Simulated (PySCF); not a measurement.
# C3H7FOSi: NMR shifts at several levels of theory

How much do the NMR shifts of C3H7FOSi (`C=C(CF)O[SiH3]`) depend on the level of theory, and what does each level cost?

Computed with PySCF 2.14.0, with density-fitted response routines of our own, on a single molecule in the gas phase. Atoms count from 0, in the outputs and in this text.

## 1. The starting structure

13 atoms, charge 0, multiplicity 1; geometry from: GFN2-xTB. The atoms were then displaced at random by about 0.01 Å, so the start is not that level's minimum.

Bonds of the start (Å): C0–C1 1.34, C1–C2 1.52, C2–F3 1.33, C1–O4 1.34, O4–Si5 1.63, C0–H6 1.06, C0–H7 1.06, C2–H8 1.09, C2–H9 1.10, Si5–H10 1.45, Si5–H11 1.46, Si5–H12 1.49.

## 2. Relaxing the molecule at PBE0-D3(BJ)/def2-SVP

The job: settings as JSON, then the geometry in Å.

```
{"job": {"xc": "PBE0", "basis": "def2-SVP", "d3": "d3bj", "grid": 1, "shake": 0.01, "kind": "geom"}, "charge": 0, "multiplicity": 1}
C     -0.652880    -1.892040     0.624080
C     -0.283650    -0.696570     0.149610
C     -0.577350    -0.211850    -1.256030
F     -1.233410    -1.120880    -1.977100
O      0.416620     0.160990     0.911310
Si     1.060530     1.651610     0.735180
H     -0.437140    -2.163610     1.627660
H     -1.212420    -2.541530    -0.002010
H     -1.148380     0.720630    -1.200410
H      0.380730    -0.029110    -1.771430
H      2.052870     1.650150    -0.326720
H      1.639320     1.813020     2.069670
H      0.000980     2.642310     0.405860
```

Started as:

```bash
$ OMP_NUM_THREADS=1 python probes_run.py task.json out
```

This one command runs all jobs of the session in turn.

Output:

```text
step   0  E = -582.32599691  max force = 0.024334
step   1  E = -582.33153625  max force = 0.008120
step   2  E = -582.33183471  max force = 0.002848
step   3  E = -582.33189098  max force = 0.002515
step   4  E = -582.33196168  max force = 0.000950
step   5  E = -582.33204355  max force = 0.001298
step   6  E = -582.33212198  max force = 0.002633
step   7  E = -582.33221933  max force = 0.001682
step   8  E = -582.33231738  max force = 0.000713
step   9  E = -582.33234323  max force = 0.001014
step  10  E = -582.33237891  max force = 0.001182
step  11  E = -582.33239406  max force = 0.000950
step  12  E = -582.33240555  max force = 0.000850
step  13  E = -582.33242858  max force = 0.000984
step  14  E = -582.33249621  max force = 0.001808
step  15  E = -582.33254222  max force = 0.002078
step  16  E = -582.33270148  max force = 0.003522
step  17  E = -582.33287643  max force = 0.001801
step  18  E = -582.33318999  max force = 0.001856
step  19  E = -582.33371213  max force = 0.008787
step  20  E = -582.33441359  max force = 0.007838
step  21  E = -582.33565899  max force = 0.006495
step  22  E = -582.33655988  max force = 0.006503
step  23  E = -582.33633477  max force = 0.007448
step  24  E = -582.33697603  max force = 0.006544
step  25  E = -582.33777049  max force = 0.001261
step  26  E = -582.33789140  max force = 0.000812
step  27  E = -582.33782469  max force = 0.000358
step  28  E = -582.33788516  max force = 0.000300
step  29  E = -582.33789962  max force = 0.000183
optimisation converged
```

Run time: 2.3 min. Hardware: 1 thread of Arm Neoverse V2, shared host; peak memory 0.5 GiB.

Relaxation path: (the energy doesn't fall at every step)

```tsv
step	energy from step 0 (eV)	largest force component (eV/Å)
0	0.0000	1.2513
1	-0.1507	0.4175
2	-0.1589	0.1465
3	-0.1604	0.1293
4	-0.1623	0.0489
5	-0.1645	0.0667
6	-0.1667	0.1354
7	-0.1693	0.0865
8	-0.1720	0.0367
9	-0.1727	0.0521
10	-0.1737	0.0608
11	-0.1741	0.0489
12	-0.1744	0.0437
13	-0.1750	0.0506
14	-0.1769	0.0930
15	-0.1781	0.1069
16	-0.1824	0.1811
17	-0.1872	0.0926
18	-0.1957	0.0954
19	-0.2099	0.4518
20	-0.2290	0.4030
21	-0.2629	0.3340
22	-0.2874	0.3344
23	-0.2813	0.3830
24	-0.2988	0.3365
25	-0.3204	0.0648
26	-0.3237	0.0418
27	-0.3219	0.0184
28	-0.3235	0.0154
29	-0.3239	0.0094
```

Distances of close pairs at the start and the end, largest changes first:

```tsv
bond	before (Å)	after (Å)	change (Å)
O4–Si5	1.633	1.684	+0.051
Si5–H10	1.453	1.492	+0.039
C0–H6	1.062	1.092	+0.031
C2–F3	1.333	1.363	+0.030
C0–H7	1.062	1.089	+0.028
Si5–H11	1.464	1.485	+0.022
C1–C2	1.516	1.499	-0.016
C2–H8	1.095	1.105	+0.010
```

The end geometry stands in the next job.

```tsv
at the end point	value
point group (found at 0.08 Å tolerance)	C1
rotational constants (GHz, main isotopes)	8.564, 1.356, 1.197
dipole moment (D)	1.74
```

## 3. NMR shieldings: PBE0/6-31G*

The job: settings as JSON, then the geometry in Å.

```
{"job": {"kind": "nmr", "xc": "PBE0", "basis": "6-31G*", "pop": true}, "charge": 0, "multiplicity": 1}
C     -0.547086    -1.254033     0.545570
C     -0.187139    -0.359455    -0.377750
C     -0.471500    -0.508054    -1.842128
F     -1.133391    -1.667495    -2.115014
O      0.473513     0.800701    -0.157259
Si     0.872411     1.447859     1.345573
H     -0.323474    -1.121123     1.606572
H     -1.078738    -2.152072     0.233322
H     -1.076992     0.352173    -2.179576
H      0.482317    -0.484711    -2.398970
H     -0.365509     1.663629     2.149974
H      1.542494     2.737830     1.040648
H      1.794002     0.533673     2.081055
```

Method: GIAO PBE0/6-31G* NMR shielding, non-relativistic, gas phase.

Output:

```text
coarse grid: 11400 points
cycle   1  E = -582.5560527022  dE =  6.232e-01  |g| = 7.180e-01  |ddm| = 3.215e+00
cycle   2  E = -582.4656750705  dE =  9.038e-02  |g| = 1.012e+00  |ddm| = 1.286e+00
cycle   3  E = -582.6520337547  dE = -1.864e-01  |g| = 7.801e-02  |ddm| = 7.814e-01
cycle   4  E = -582.6530902498  dE = -1.056e-03  |g| = 3.649e-02  |ddm| = 9.319e-02
cycle   5  E = -582.6533557345  dE = -2.655e-04  |g| = 1.440e-02  |ddm| = 4.043e-02
cycle   6  E = -582.6534029569  dE = -4.722e-05  |g| = 2.924e-03  |ddm| = 1.478e-02
cycle   7  E = -582.6534049730  dE = -2.016e-06  |g| = 4.567e-04  |ddm| = 2.762e-03
final grid: 105968 points
cycle   8  E = -582.6089922338  dE = -1.572e-05  |g| = 8.335e-03  |ddm| = 1.810e-02
cycle   9  E = -582.6089783184  dE =  1.392e-05  |g| = 1.212e-02  |ddm| = 1.474e-02
cycle  10  E = -582.6090064040  dE = -2.809e-05  |g| = 1.047e-03  |ddm| = 8.650e-03
cycle  11  E = -582.6090066451  dE = -2.411e-07  |g| = 2.840e-04  |ddm| = 1.131e-03
cycle  12  E = -582.6090066594  dE = -1.430e-08  |g| = 1.045e-04  |ddm| = 2.973e-04
cycle  13  E = -582.6090066618  dE = -2.444e-09  |g| = 2.028e-05  |ddm| = 1.041e-04
cycle  14  E = -582.6090066619  dE = -9.470e-11  |g| = 7.402e-06  |ddm| = 2.404e-05
converged SCF energy = -582.6090066619

GIAO shielding tensors (ppm)
atom      isotropic    diamagn.    paramagn.     s11        s22        s33       span
  0 C      110.393     262.001    -151.608     29.289    123.981    177.910    148.621
  1 C       44.897     247.140    -202.244    -53.031     72.034    115.687    168.719
  2 C      117.000     245.853    -128.852     90.295     94.737    165.969     75.674
  3 F      436.267     467.693     -31.427    413.091    421.312    474.397     61.306
  4 O      252.944     394.395    -141.452    173.342    254.599    330.890    157.548
  5 Si     423.585     881.046    -457.461    386.087    395.042    489.625    103.538
  6 H       27.770      33.056      -5.286     25.657     25.874     31.779      6.121
  7 H       27.685      30.819      -3.134     24.928     27.234     30.892      5.964
  8 H       27.405      28.217      -0.811     23.460     28.281     30.476      7.017
  9 H       27.387      28.101      -0.713     23.428     28.270     30.463      7.035
 10 H       26.652      29.556      -2.905     23.706     24.971     31.279      7.573
 11 H       26.879      28.928      -2.049     23.529     25.483     31.623      8.094
 12 H       26.595      29.546      -2.951     23.595     24.955     31.234      7.640
```

Wall time 7.5 s (1 thread of Arm Neoverse V2, shared host); peak memory 0.6 GiB.

Shifts follow as δ = σ(reference) − σ, with reference shieldings (ppm) from runs at the same level and on the same kind of geometry: ¹H TMS 31.96, ¹³C TMS 194.1, ²⁹Si TMS 418.1, ¹⁹F CFCl3 198.9, ¹⁷O H2O 324.2. The references are single molecules in the gas phase, so shifts against H2O, NH3, PH3, H3PO4 or CFCl3 are not on the usual liquid scales and can be off by tens of ppm. Atoms listed in one row are averaged.

```tsv
atoms	environment	σ (ppm)	δ (ppm)
C1	alkene carbon bearing oxygen	44.9	149.2
C0	β carbon of an enol-ether or enamine type C=C	110.4	83.7
C2	allylic sp3 CH2 bonded to F	117.0	77.1
H10, H11, H12	hydrogen on a silicon bonded to O	26.71	5.25
H8, H9	hydrogen on an allylic sp3 CH2 bonded to F	27.40	4.57
H7	hydrogen on a β carbon of an enol-ether or enamine type C=C	27.68	4.28
H6	hydrogen on a β carbon of an enol-ether or enamine type C=C	27.77	4.19
F3	fluorine on an sp3 carbon	436.3	-237.4
O4	oxygen bonded to C, Si	252.9	71.2
Si5	silicon bonded to O, 3 H	423.6	-5.5
```

Charges from the same density, by scheme (e):

```tsv
atoms	Mulliken	IAO	Hirshfeld	ESP fit
C0	-0.51	-0.41	-0.15	-0.69
C1	0.36	0.20	0.07	0.45
C2	0.00	0.04	0.04	-0.12
F3	-0.33	-0.30	-0.10	-0.16
O4	-0.61	-0.58	-0.20	-0.42
Si5	0.57	0.82	0.37	0.48
```

Mayer bond orders: C0–C1 1.85, C1–C2 0.98, C2–F3 0.90, C1–O4 0.93, O4–Si5 0.90.

## 4. Shielding tensors: PBE0/6-311+G(2d,p)

Same as in step 3 but for these lines:

```diff
@@ -1,2 +1,2 @@
-{"job": {"kind": "nmr", "xc": "PBE0", "basis": "6-31G*", "pop": true}, "charge": 0, "multiplicity": 1}
+{"job": {"kind": "nmr", "xc": "PBE0", "basis": "6-311+G(2d,p)", "pop": true}, "charge": 0, "multiplicity": 1}
 C     -0.547086    -1.254033     0.545570
```

Level: GIAO PBE0/6-311+G(2d,p) NMR shielding, non-relativistic, gas phase.

Output:

```text
coarse grid: 11400 points
cycle   1  E = -582.6382284793  dE =  6.109e-01  |g| = 7.392e-01  |ddm| = 3.563e+00
cycle   2  E = -582.5283036168  dE =  1.099e-01  |g| = 1.091e+00  |ddm| = 1.999e+00
cycle   3  E = -582.7308724660  dE = -2.026e-01  |g| = 9.426e-02  |ddm| = 1.318e+00
cycle   4  E = -582.7319744508  dE = -1.102e-03  |g| = 5.371e-02  |ddm| = 1.148e-01
cycle   5  E = -582.7325765267  dE = -6.021e-04  |g| = 1.702e-02  |ddm| = 6.258e-02
cycle   6  E = -582.7326361963  dE = -5.967e-05  |g| = 4.282e-03  |ddm| = 2.082e-02
cycle   7  E = -582.7326403823  dE = -4.186e-06  |g| = 4.198e-04  |ddm| = 5.073e-03
final grid: 105968 points
cycle   8  E = -582.7427256851  dE = -4.485e-05  |g| = 8.690e-03  |ddm| = 6.964e-02
cycle   9  E = -582.7427081969  dE =  1.749e-05  |g| = 1.307e-02  |ddm| = 1.605e-02
cycle  10  E = -582.7427389796  dE = -3.078e-05  |g| = 1.444e-03  |ddm| = 1.158e-02
cycle  11  E = -582.7427393938  dE = -4.142e-07  |g| = 4.903e-04  |ddm| = 2.066e-03
cycle  12  E = -582.7427394390  dE = -4.517e-08  |g| = 1.631e-04  |ddm| = 4.422e-04
cycle  13  E = -582.7427394443  dE = -5.305e-09  |g| = 2.908e-05  |ddm| = 1.326e-04
cycle  14  E = -582.7427394445  dE = -1.966e-10  |g| = 5.162e-06  |ddm| = 4.055e-05
converged SCF energy = -582.7427394445

GIAO shielding tensors (ppm)
atom      isotropic    diamagn.    paramagn.     s11        s22        s33       span
  0 C      101.306     257.593    -156.287     12.096    115.958    175.864    163.768
  1 C       22.591     246.415    -223.824    -88.558     54.759    101.573    190.131
  2 C      105.613     251.167    -145.554     78.901     80.702    157.236     78.335
  3 F      423.864     462.762     -38.898    391.580    412.336    467.674     76.094
  4 O      235.407     426.058    -190.651    153.654    240.392    312.175    158.521
  5 Si     381.017     876.997    -495.979    339.817    347.917    455.319    115.502
  6 H       27.246      31.636      -4.390     25.264     25.461     31.014      5.750
  7 H       26.903      30.487      -3.583     24.371     26.327     30.012      5.641
  8 H       26.859      31.065      -4.206     23.159     27.544     29.875      6.717
  9 H       26.833      31.184      -4.351     23.136     27.515     29.848      6.712
 10 H       26.262      28.138      -1.876     23.587     24.553     30.647      7.059
 11 H       26.448      28.117      -1.669     23.307     25.012     31.026      7.719
 12 H       26.193      27.927      -1.734     23.418     24.556     30.604      7.185
```

It took 20 s on 1 thread of Arm Neoverse V2, shared host; peak memory 0.9 GiB.

In short: δ C1 163.8, C0 85.1, C2 80.8, F3 -249.1, H10 5.21, H8 4.66 ppm (means over like atoms).

## 5. Shielding tensors: PBE0/def2-SVP

Same as in step 4 but for these lines:

```diff
@@ -1,2 +1,2 @@
-{"job": {"kind": "nmr", "xc": "PBE0", "basis": "6-311+G(2d,p)", "pop": true}, "charge": 0, "multiplicity": 1}
+{"job": {"kind": "nmr", "xc": "PBE0", "basis": "def2-SVP", "pop": true}, "charge": 0, "multiplicity": 1}
 C     -0.547086    -1.254033     0.545570
```

With the program's defaults for keys left out, this is: GIAO PBE0/def2-SVP NMR shielding, non-relativistic, gas phase.

Output:

```text
coarse grid: 11400 points
cycle   1  E = -582.1536455261  dE =  5.783e-01  |g| = 7.049e-01  |ddm| = 3.554e+00
cycle   2  E = -582.0634583076  dE =  9.019e-02  |g| = 9.985e-01  |ddm| = 1.389e+00
cycle   3  E = -582.2454734292  dE = -1.820e-01  |g| = 7.512e-02  |ddm| = 8.376e-01
cycle   4  E = -582.2463507021  dE = -8.773e-04  |g| = 3.926e-02  |ddm| = 9.531e-02
cycle   5  E = -582.2466703755  dE = -3.197e-04  |g| = 1.379e-02  |ddm| = 4.592e-02
cycle   6  E = -582.2467132248  dE = -4.285e-05  |g| = 3.281e-03  |ddm| = 1.573e-02
cycle   7  E = -582.2467157718  dE = -2.547e-06  |g| = 4.434e-04  |ddm| = 3.345e-03
final grid: 105968 points
cycle   8  E = -582.3290323545  dE = -1.752e-05  |g| = 8.393e-03  |ddm| = 2.305e-02
cycle   9  E = -582.3290163100  dE =  1.604e-05  |g| = 1.254e-02  |ddm| = 1.564e-02
cycle  10  E = -582.3290463628  dE = -3.005e-05  |g| = 1.121e-03  |ddm| = 9.685e-03
cycle  11  E = -582.3290466542  dE = -2.914e-07  |g| = 2.935e-04  |ddm| = 1.335e-03
cycle  12  E = -582.3290466704  dE = -1.619e-08  |g| = 9.385e-05  |ddm| = 3.181e-04
cycle  13  E = -582.3290466724  dE = -2.009e-09  |g| = 1.871e-05  |ddm| = 1.013e-04
cycle  14  E = -582.3290466725  dE = -9.095e-11  |g| = 6.268e-06  |ddm| = 2.653e-05
converged SCF energy = -582.3290466725

GIAO shielding tensors (ppm)
atom      isotropic    diamagn.    paramagn.     s11        s22        s33       span
  0 C      109.181     257.557    -148.376     25.886    120.392    181.264    155.379
  1 C       38.798     255.573    -216.775    -63.638     65.448    114.585    178.223
  2 C      116.328     244.307    -127.979     87.664     93.586    167.735     80.070
  3 F      439.786     467.043     -27.257    415.238    424.926    479.194     63.956
  4 O      252.024     395.884    -143.860    169.462    248.311    338.300    168.837
  5 Si     446.985     879.872    -432.888    410.306    415.973    514.676    104.371
  6 H       27.219      33.955      -6.736     24.885     25.228     31.544      6.659
  7 H       26.857      31.777      -4.920     24.165     26.391     30.014      5.849
  8 H       26.983      28.533      -1.550     23.185     27.763     30.002      6.817
  9 H       26.951      28.331      -1.379     23.138     27.738     29.979      6.841
 10 H       26.398      29.921      -3.523     23.598     24.695     30.901      7.303
 11 H       26.582      28.815      -2.233     23.279     25.137     31.330      8.051
 12 H       26.327      29.884      -3.557     23.467     24.643     30.871      7.404
```

Wall time 8.8 s (1 thread of Arm Neoverse V2, shared host); peak memory 0.67 GiB.

Key values: δ C1 154.9, C0 84.5, C2 77.4, F3 -225.1, H10 4.91, H7 4.49 ppm (means over like atoms).

## 6. Nuclear shieldings: PBE0/def2-TZVP

Same as in step 5 but for these lines:

```diff
@@ -1,2 +1,2 @@
-{"job": {"kind": "nmr", "xc": "PBE0", "basis": "def2-SVP", "pop": true}, "charge": 0, "multiplicity": 1}
+{"job": {"kind": "nmr", "xc": "PBE0", "basis": "def2-TZVP", "pop": true}, "charge": 0, "multiplicity": 1}
 C     -0.547086    -1.254033     0.545570
```

Level: GIAO PBE0/def2-TZVP NMR shielding, non-relativistic, gas phase.

Output:

```text
coarse grid: 11400 points
cycle   1  E = -582.6805498967  dE =  6.051e-01  |g| = 7.428e-01  |ddm| = 2.674e+00
cycle   2  E = -582.5730172155  dE =  1.075e-01  |g| = 1.092e+00  |ddm| = 1.225e+00
cycle   3  E = -582.7741339519  dE = -2.011e-01  |g| = 9.179e-02  |ddm| = 7.903e-01
cycle   4  E = -582.7751950750  dE = -1.061e-03  |g| = 5.320e-02  |ddm| = 8.752e-02
cycle   5  E = -582.7757816592  dE = -5.866e-04  |g| = 1.694e-02  |ddm| = 4.436e-02
cycle   6  E = -582.7758414004  dE = -5.974e-05  |g| = 4.175e-03  |ddm| = 1.288e-02
cycle   7  E = -582.7758453455  dE = -3.945e-06  |g| = 4.069e-04  |ddm| = 3.318e-03
final grid: 105968 points
cycle   8  E = -582.7731562620  dE = -5.233e-05  |g| = 8.415e-03  |ddm| = 5.146e-02
cycle   9  E = -582.7731409811  dE =  1.528e-05  |g| = 1.245e-02  |ddm| = 1.096e-02
cycle  10  E = -582.7731690338  dE = -2.805e-05  |g| = 1.380e-03  |ddm| = 7.096e-03
cycle  11  E = -582.7731693983  dE = -3.645e-07  |g| = 4.640e-04  |ddm| = 1.268e-03
cycle  12  E = -582.7731694389  dE = -4.057e-08  |g| = 1.612e-04  |ddm| = 3.528e-04
cycle  13  E = -582.7731694440  dE = -5.126e-09  |g| = 2.972e-05  |ddm| = 1.252e-04
cycle  14  E = -582.7731694442  dE = -2.041e-10  |g| = 5.317e-06  |ddm| = 3.045e-05
converged SCF energy = -582.7731694442

GIAO shielding tensors (ppm)
atom      isotropic    diamagn.    paramagn.     s11        s22        s33       span
  0 C      100.696     257.924    -157.229     10.574    115.799    175.714    165.141
  1 C       20.764     254.696    -233.931    -90.916     52.604    100.605    191.521
  2 C      103.751     239.869    -136.118     76.560     78.466    156.227     79.667
  3 F      426.338     463.961     -37.622    398.342    411.852    468.821     70.479
  4 O      233.245     385.950    -152.706    151.622    235.530    312.581    160.958
  5 Si     369.764     880.027    -510.263    328.594    335.309    445.389    116.795
  6 H       27.174      33.066      -5.892     25.063     25.515     30.945      5.882
  7 H       26.839      31.251      -4.413     24.398     26.163     29.955      5.556
  8 H       26.908      28.351      -1.443     23.291     27.515     29.918      6.627
  9 H       26.880      28.247      -1.367     23.259     27.487     29.893      6.635
 10 H       26.239      29.884      -3.644     23.647     24.478     30.593      6.945
 11 H       26.401      29.033      -2.632     23.350     24.899     30.955      7.605
 12 H       26.162      29.850      -3.688     23.464     24.475     30.548      7.084
```

Wall time 24 s (1 thread of Arm Neoverse V2, shared host); peak memory 1.1 GiB.

In short: δ C1 165.9, C0 86.0, C2 82.9, F3 -247.5, H10 5.21, H7 4.64 ppm (means over like atoms).

## 7. NMR shieldings: PBE0/cc-pVDZ

Same as in step 6 but for these lines:

```diff
@@ -1,2 +1,2 @@
-{"job": {"kind": "nmr", "xc": "PBE0", "basis": "def2-TZVP", "pop": true}, "charge": 0, "multiplicity": 1}
+{"job": {"kind": "nmr", "xc": "PBE0", "basis": "cc-pVDZ", "pop": true}, "charge": 0, "multiplicity": 1}
 C     -0.547086    -1.254033     0.545570
```

Level: GIAO PBE0/cc-pVDZ NMR shielding, non-relativistic, gas phase.

Output:

```text
coarse grid: 11400 points
cycle   1  E = -582.5437085608  dE =  6.631e-01  |g| = 7.095e-01  |ddm| = 6.339e+00
cycle   2  E = -582.4507075213  dE =  9.300e-02  |g| = 1.011e+00  |ddm| = 2.231e+00
cycle   3  E = -582.6362172369  dE = -1.855e-01  |g| = 7.995e-02  |ddm| = 1.265e+00
cycle   4  E = -582.6372268041  dE = -1.010e-03  |g| = 4.168e-02  |ddm| = 1.653e-01
cycle   5  E = -582.6375861735  dE = -3.594e-04  |g| = 1.442e-02  |ddm| = 6.976e-02
cycle   6  E = -582.6376335616  dE = -4.739e-05  |g| = 3.235e-03  |ddm| = 2.461e-02
cycle   7  E = -582.6376360150  dE = -2.453e-06  |g| = 4.738e-04  |ddm| = 5.206e-03
final grid: 105968 points
cycle   8  E = -582.6476335253  dE = -1.759e-05  |g| = 8.134e-03  |ddm| = 4.559e-02
cycle   9  E = -582.6476202320  dE =  1.329e-05  |g| = 1.180e-02  |ddm| = 2.617e-02
cycle  10  E = -582.6476472586  dE = -2.703e-05  |g| = 1.118e-03  |ddm| = 1.488e-02
cycle  11  E = -582.6476475344  dE = -2.758e-07  |g| = 3.136e-04  |ddm| = 2.020e-03
cycle  12  E = -582.6476475522  dE = -1.781e-08  |g| = 1.131e-04  |ddm| = 5.297e-04
cycle  13  E = -582.6476475550  dE = -2.808e-09  |g| = 2.058e-05  |ddm| = 1.753e-04
cycle  14  E = -582.6476475551  dE = -1.075e-10  |g| = 7.030e-06  |ddm| = 4.755e-05
converged SCF energy = -582.6476475551

GIAO shielding tensors (ppm)
atom      isotropic    diamagn.    paramagn.     s11        s22        s33       span
  0 C      111.911     259.643    -147.732     27.740    125.217    182.777    155.037
  1 C       39.683     253.610    -213.928    -61.175     66.719    113.503    174.678
  2 C      118.934     245.196    -126.262     90.111     96.629    170.064     79.952
  3 F      433.689     467.952     -34.263    413.562    414.499    473.006     59.444
  4 O      253.401     391.629    -138.228    167.227    259.011    333.966    166.739
  5 Si     447.445     881.952    -434.507    410.433    418.253    513.650    103.217
  6 H       27.163      33.825      -6.662     24.877     25.324     31.289      6.413
  7 H       26.777      31.609      -4.832     24.097     26.229     30.003      5.906
  8 H       26.808      28.656      -1.849     22.944     27.648     29.831      6.888
  9 H       26.780      28.443      -1.663     22.910     27.631     29.799      6.889
 10 H       26.399      30.002      -3.603     23.477     24.629     31.091      7.614
 11 H       26.535      29.148      -2.613     23.093     25.072     31.440      8.347
 12 H       26.318      29.974      -3.656     23.332     24.582     31.039      7.707
```

It took 10 s on 1 thread of Arm Neoverse V2, shared host; peak memory 0.71 GiB.

In short: δ C1 157.1, C0 84.8, C2 77.8, F3 -232.8, H10 4.87, H7 4.51 ppm (means over like atoms).

(Part 1 of 2 ends here.)
